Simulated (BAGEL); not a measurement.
**CH3F3Si (methyltrifluorosilane): HF/6-31G(d) (density fitting with qzvpp-jkfit, spherical functions)**

Aim: the energy change on altering one bond length of CH3F3Si (methyltrifluorosilane) at HF/6-31G* (density fitting with qzvpp-jkfit, spherical functions), from 2 runs. 

The results are computed with BAGEL 1.2.2.

1 further run of the same task is left out (set aside as unsound or not needed). Runs told in other sessions of the task aren't counted.

## 1. The structure to begin with

The species is CH3F3Si (8 atoms), meant as a singlet with charge 0. As SMILES, `C[Si](F)(F)F`. Geometry: relaxed at PBE0-D4/def2-TZVP.

Bond lengths: C1–Si2 1.828 Å, Si2–F3 1.579 Å, Si2–F4 1.579 Å, Si2–F5 1.579 Å, C1–H6 1.092 Å, C1–H7 1.092 Å, C1–H8 1.092 Å. Some angles: C1–Si2–F3 111.8°, C1–Si2–F4 111.8°, C1–Si2–F5 111.8°, F3–Si2–F4 107.1°, F3–Si2–F5 107.1°, F4–Si2–F5 107.1°, Si2–C1–H6 110.5°, Si2–C1–H7 110.5°, Si2–C1–H8 110.5°, H6–C1–H7 108.4°.

## 2. A single-point energy at HF/6-31G(d) (density fitting with qzvpp-jkfit, spherical functions)

input.json reads:

```json
{ "bagel" : [

{
  "title" : "molecule",
  "basis" : "6-31gs.json",
  "df_basis" : "qzvpp-jkfit",
  "angstrom" : true,
  "geometry" : [
    { "atom" : "C", "xyz" : [   -0.805300,   -0.182700,    0.524000 ] },
    { "atom" : "Si", "xyz" : [    0.702800,    0.141500,   -0.456400 ] },
    { "atom" : "F", "xyz" : [    1.973400,   -0.547200,    0.179200 ] },
    { "atom" : "F", "xyz" : [    0.569400,   -0.403000,   -1.932400 ] },
    { "atom" : "F", "xyz" : [    1.014000,    1.686000,   -0.557800 ] },
    { "atom" : "H", "xyz" : [   -1.002200,   -1.255200,    0.579500 ] },
    { "atom" : "H", "xyz" : [   -0.690300,    0.199900,    1.540100 ] },
    { "atom" : "H", "xyz" : [   -1.669800,    0.303700,    0.067900 ] }
  ]
},
{
  "title" : "hf"
},
{
  "title" : "print",
  "file" : "orbitals.molden",
  "orbitals" : true
}

]}
```

The basis set 6-31G* is read from a file made from the Basis Set Exchange's data (not shown).

Started as:

```
$ BAGEL_NUM_THREADS=1 BAGEL input.json > input.out
```

The log of the run:

```text
* using 1 threads per process

  ===============================================================
  ===============================================================

  *** Geometry ***

  { "atom" : "C", "xyz" : [     -1.521796,     -0.345253,      0.990216 ] },
  { "atom" : "Si", "xyz" : [      1.328100,      0.267396,     -0.862471 ] },
  { "atom" : "F", "xyz" : [      3.729186,     -1.034058,      0.338639 ] },
  { "atom" : "F", "xyz" : [      1.076010,     -0.761560,     -3.651707 ] },
  { "atom" : "F", "xyz" : [      1.916182,      3.186078,     -1.054089 ] },
  { "atom" : "H", "xyz" : [     -1.893884,     -2.371984,      1.095096 ] },
  { "atom" : "H", "xyz" : [     -1.304478,      0.377756,      2.910367 ] },
  { "atom" : "H", "xyz" : [     -3.155465,      0.573910,      0.128312 ] },

  Number of auxiliary basis functions:      488

  Since a DF basis is specified, we compute 2- and 3-index integrals:
    o Being stored without compression. Storage requirement is 0.025 GB

  Number of basis functions:       80
  Number of electrons      :       50

    * METHOD: MOLECULE                             0.39

  *** RHF ***

  === Nuclear Repulsion ===
   263.8344035308

      * DIIS with orbital gradients will be used.

  === RHF iteration (6-31gs.json) ===
      0       -626.78644964          0.02409960           0.10
      1       -626.97803683          0.01433353           0.10
      2       -627.06698973          0.00112899           0.10
      3       -627.06782565          0.00032129           0.10
      4       -627.06789169          0.00004897           0.10
      5       -627.06789432          0.00000906           0.10
      6       -627.06789444          0.00000185           0.09
      7       -627.06789444          0.00000052           0.09
      8       -627.06789444          0.00000016           0.09
      9       -627.06789444          0.00000006           0.09
     10       -627.06789444          0.00000001           0.10
     11       -627.06789444          0.00000000           0.10
    * SCF iteration converged.

    * Permanent dipole moment:
           (    0.801237,     0.172119,    -0.521122) a.u.

    * METHOD: HF                                   1.38

    * METHOD: PRINT                                0.02

  ===============================================================
```

Wall time 1.9 s (1 thread of Arm Neoverse N1, shared host).

## 3. The distorted shape

input.json reads:

```json
{ "bagel" : [

{
  "title" : "molecule",
  "basis" : "6-31gs.json",
  "df_basis" : "qzvpp-jkfit",
  "angstrom" : "true",
  "geometry" : [
    { "atom" : "C", "xyz" : [   -1.821778,    0.368259,    0.015521 ] },
    { "atom" : "Si", "xyz" : [   -0.313678,    0.692459,   -0.964879 ] },
    { "atom" : "F", "xyz" : [    1.973400,   -0.547200,    0.179200 ] },
    { "atom" : "F", "xyz" : [   -0.447078,    0.147959,   -2.440879 ] },
    { "atom" : "F", "xyz" : [   -0.002478,    2.236959,   -1.066279 ] },
    { "atom" : "H", "xyz" : [   -2.018678,   -0.704241,    0.071021 ] },
    { "atom" : "H", "xyz" : [   -1.706778,    0.750859,    1.031621 ] },
    { "atom" : "H", "xyz" : [   -2.686278,    0.854659,   -0.440579 ] }
  ]
},
{ "title" : "hf" },
{ "title" : "print", "file" : "orbitals.molden", "orbitals" : "true" }

]}
```

The basis set 6-31G* is read from a file made from the Basis Set Exchange's data (not shown).

Started as:

```
$ BAGEL_NUM_THREADS=1 BAGEL input.json > input.out
```

The log of the run:

```text
* using 1 threads per process

  ===============================================================
  ===============================================================

  *** Geometry ***

  { "atom" : "C", "xyz" : [     -3.442661,      0.695909,      0.029330 ] },
  { "atom" : "Si", "xyz" : [     -0.592766,      1.308558,     -1.823357 ] },
  { "atom" : "F", "xyz" : [      3.729186,     -1.034058,      0.338639 ] },
  { "atom" : "F", "xyz" : [     -0.844855,      0.279602,     -4.612593 ] },
  { "atom" : "F", "xyz" : [     -0.004683,      4.227240,     -2.014975 ] },
  { "atom" : "H", "xyz" : [     -3.814749,     -1.330823,      0.134210 ] },
  { "atom" : "H", "xyz" : [     -3.225343,      1.418918,      1.949481 ] },
  { "atom" : "H", "xyz" : [     -5.076330,      1.615071,     -0.832574 ] },

  Number of auxiliary basis functions:      488

  Since a DF basis is specified, we compute 2- and 3-index integrals:
    o Being stored without compression. Storage requirement is 0.025 GB

  Number of basis functions:       80
  Number of electrons      :       50

    * METHOD: MOLECULE                             0.39

  *** RHF ***

  === Nuclear Repulsion ===
   231.0884034063

      * DIIS with orbital gradients will be used.

  === RHF iteration (6-31gs.json) ===
      0       -626.41289557          0.02623495           0.10
      1       -626.48750959          0.02463411           0.10
      2       -626.81830595          0.00376462           0.10
      3       -626.82717331          0.00119825           0.10
      4       -626.82818119          0.00023408           0.10
      5       -626.82826121          0.00009155           0.10
      6       -626.82827297          0.00003897           0.10
      7       -626.82827616          0.00001368           0.10
      8       -626.82827651          0.00000396           0.09
      9       -626.82827652          0.00000211           0.10
     10       -626.82827653          0.00000075           0.10
     11       -626.82827653          0.00000042           0.10
     12       -626.82827653          0.00000026           0.10
     13       -626.82827653          0.00000012           0.10
     14       -626.82827653          0.00000005           0.09
     15       -626.82827653          0.00000002           0.10
     16       -626.82827653          0.00000001           0.09
     17       -626.82827653          0.00000000           0.09
    * SCF iteration converged.

    * Permanent dipole moment:
           (    2.880020,    -0.805637,     0.292290) a.u.

    * METHOD: HF                                   1.95

    * METHOD: PRINT                                0.02

  ===============================================================
```

Run time: 2.5 s. Hardware: 1 thread of Arm Neoverse N1, shared host.

## 4. Results

At HF/6-31G* (density fitting with qzvpp-jkfit, spherical functions):

```
                                                          quantity          value
                                         first shape: total energy  -627.06789 Eh
                                        first shape: dipole moment         2.47 D
                                          first shape: HOMO energy      -14.12 eV
                                          first shape: LUMO energy        5.07 eV
                                        first shape: HOMO–LUMO gap       19.19 eV
                                     distorted shape: total energy  -626.82828 Eh
                                    distorted shape: dipole moment         7.64 D
                                      distorted shape: HOMO energy      -10.99 eV
                                      distorted shape: LUMO energy       -0.35 eV
                                    distorted shape: HOMO–LUMO gap       10.64 eV
energy change with the Si2–F3 bond stretched from 1.579 to 2.842 Å       6.520 eV
```

With the Si2–F3 bond stretched from 1.579 to 2.842 Å the energy rises by 6.52 eV (150 kcal/mol). The first shape isn't relaxed at this level, so the change isn't measured from a minimum. A restricted reference can't describe the breaking bond well at this length.
